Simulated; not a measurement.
# Tl (bcc type): a single-point run

Aim: a sound single-point run of Tl (bcc type).

Method: DFT, LDA, all-electron PAW with datasets made for the crystal, scalar-relativistic.

1 further run of the same task is left out (it didn't finish). Runs told in other sessions of the task aren't counted.

**1. The starting structure**

It takes space group Im-3m (No. 229, cubic). The conventional cell has a = 3.792 Å, b = 3.792 Å, c = 3.792 Å, α = 90.00°, β = 90.00°, γ = 90.00°. Around Tl (site symmetry m-3m) lie 8 Tl at 3.28 Å.

As a file:

```cif
data_structure
_symmetry_space_group_name_H-M 'P 1'
_symmetry_Int_Tables_number 1
_cell_length_a 3.2842
_cell_length_b 3.2842
_cell_length_c 3.2842
_cell_angle_alpha 109.471
_cell_angle_beta 109.471
_cell_angle_gamma 109.471
_cell_volume 27.27
loop_
_atom_site_label
_atom_site_type_symbol
_atom_site_fract_x
_atom_site_fract_y
_atom_site_fract_z
_atom_site_occupancy
Tl1 Tl 0.00000 0.00000 0.00000 1
```

**2. Running it**

Input file input.yaml:

```yaml
crystal:
  lattice:
    - [-1.8961139409, 1.8961139409, 1.8961139409]
    - [1.8961139409, -1.8961139409, 1.8961139409]
    - [1.8961139409, 1.8961139409, -1.8961139409]
  atoms:
    - { symbol: Tl, position: [0.0, 0.0, 0.0] }
kpoints:
  mp_grid: { grid: [14, 14, 14] }
scf:
  occupations: { method: fixed }
  max_iter: 50
hamiltonian:
  xc: lda
  pseudopotentials: { kind: all_electron, datasets: crystal }
output:
  forces: true
  stress: true
  eigenvalues: true
```

Launch:

```
$ dft run input.yaml --threads 1 --pin off --max-ram 2048MiB --backend cpu --events-out ev --progress --plain --runs-dir out
```

The program printed:

```text
Error: inconsistent input (scf.occupations.method, magnetization): a σ = 0 step fill (method: fixed, or a smearing width below the step floor) cannot realise an odd electron count (13) without a locked total moment — the per-k integer fill puts the same N_el/2 bands in each spin channel; set magnetization.spin_polarized: true with magnetization.spin_locking.lock_magnetization: hard and an odd magnetization.initial_magnetization (the unpaired electron then fills one channel), or use a smearing method with a finite width, such as fermi_dirac
```

It took 0.3 s on 1 thread of Arm Neoverse V1, shared host; peak memory 0.094 GiB.

**3. What went wrong**

The run ended at the input check. The line that matters: «inconsistent input (scf.occupations.method, magnetization): a σ = 0 step fill (method: fixed, or a smearing width below the step floor) cannot realise an odd electron count (13) without a locked total moment ...»

In the input, scf.occupations.method is fixed. A step filling can't move electrons between bands or spin channels.

What to do: set scf.occupations.method to fermi_dirac.

**4. Second try**

Other changes include scf.max_iter, scf.occupations.

Changes to input.yaml since step 2:

```diff
@@ -10,4 +10,3 @@
 scf:
-  occupations: { method: fixed }
-  max_iter: 50
+  occupations: { method: fermi_dirac, width: 0.1 }
 hamiltonian:
```

Launch:

```
$ dft run input.yaml --threads 1 --pin off --max-ram 2048MiB --backend cpu --events-out ev --progress --plain --runs-dir out
```

From the output:

```text
[...]
Basis set: ecut = 260 eV, 249 PW (Γ)
[...]
k-points: 104 of 2744
[...]
SCF iter   1: F=—  HF=-550478.969727 eV  |F-HF|=—  |Δ(HF+E_count)|=         —  Δρ=2.20e-2  dr2=1.65e-1  ethr=1.34e-3  ⟨swp⟩=3.7  Hψ=6599  notcnv=0
preconditioner: auto → Kerker (q_TF=auto, 2.411 Å⁻¹)  [metal: Δε(μ)=0.131 eV  Ē_g=17.513 eV  σ=0.100 eV  W_gap=0.30  n_scr=12 (ndim 8)  ℏωp=25.6 eV  f_vac=0.000  D(μ)=0.38/eV (n_scr^D=0)]
SCF iter   2: F=—  HF=-550478.924786 eV  |F-HF|=—  |Δ(HF+E_count)|=   4.49e-2  Δρ=1.30e-2  dr2=6.17e-2  ethr=1.27e-3  ⟨swp⟩=2.0  Hψ=2019  notcnv=0
[...]
SCF iter   7: F=—  HF=-550478.890320 eV  |F-HF|=—  |Δ(HF+E_count)|=   9.78e-8  Δρ=2.24e-5  dr2=1.68e-7  ethr=7.22e-9  ⟨swp⟩=2.2  Hψ=1855  notcnv=0
SCF iter   8: F=-550478.890320 eV  HF=-550478.890320 eV  |F-HF|=6.75e-9  |Δ(HF+E_count)|=   5.82e-9  Δρ=4.49e-6  dr2=4.57e-9  ethr=1.30e-9  ⟨swp⟩=3.0  Hψ=2009  notcnv=0
[...]
SCF converged after 8 iterations
Free energy (F): -550478.890320 eV
[...]
E sigma→0 (E₀):  -550478.883854 eV
[...]
Fermi energy:    16.199758 eV
[...]
  P = ⅓ Tr σ = -0.0109 GPa (-0.109 kbar)
[...]
```

Run time: 8.1 s. Hardware: 1 thread of Arm Neoverse V1, shared host; peak memory 0.33 GiB.

**5. What came out**

| quantity | value |
| --- | --- |
| first try | refused |
| cause | fixed occupations where they can't hold |
| second try | converged, 8 SCF cycles |
| total energy | -550478.8903 eV |
| pressure | -0.01 GPa |
| gap on the mesh | none (metal on this mesh) |
| largest force | 0.000 eV/Å |

What this shows: The second try converges in 8 SCF cycles.
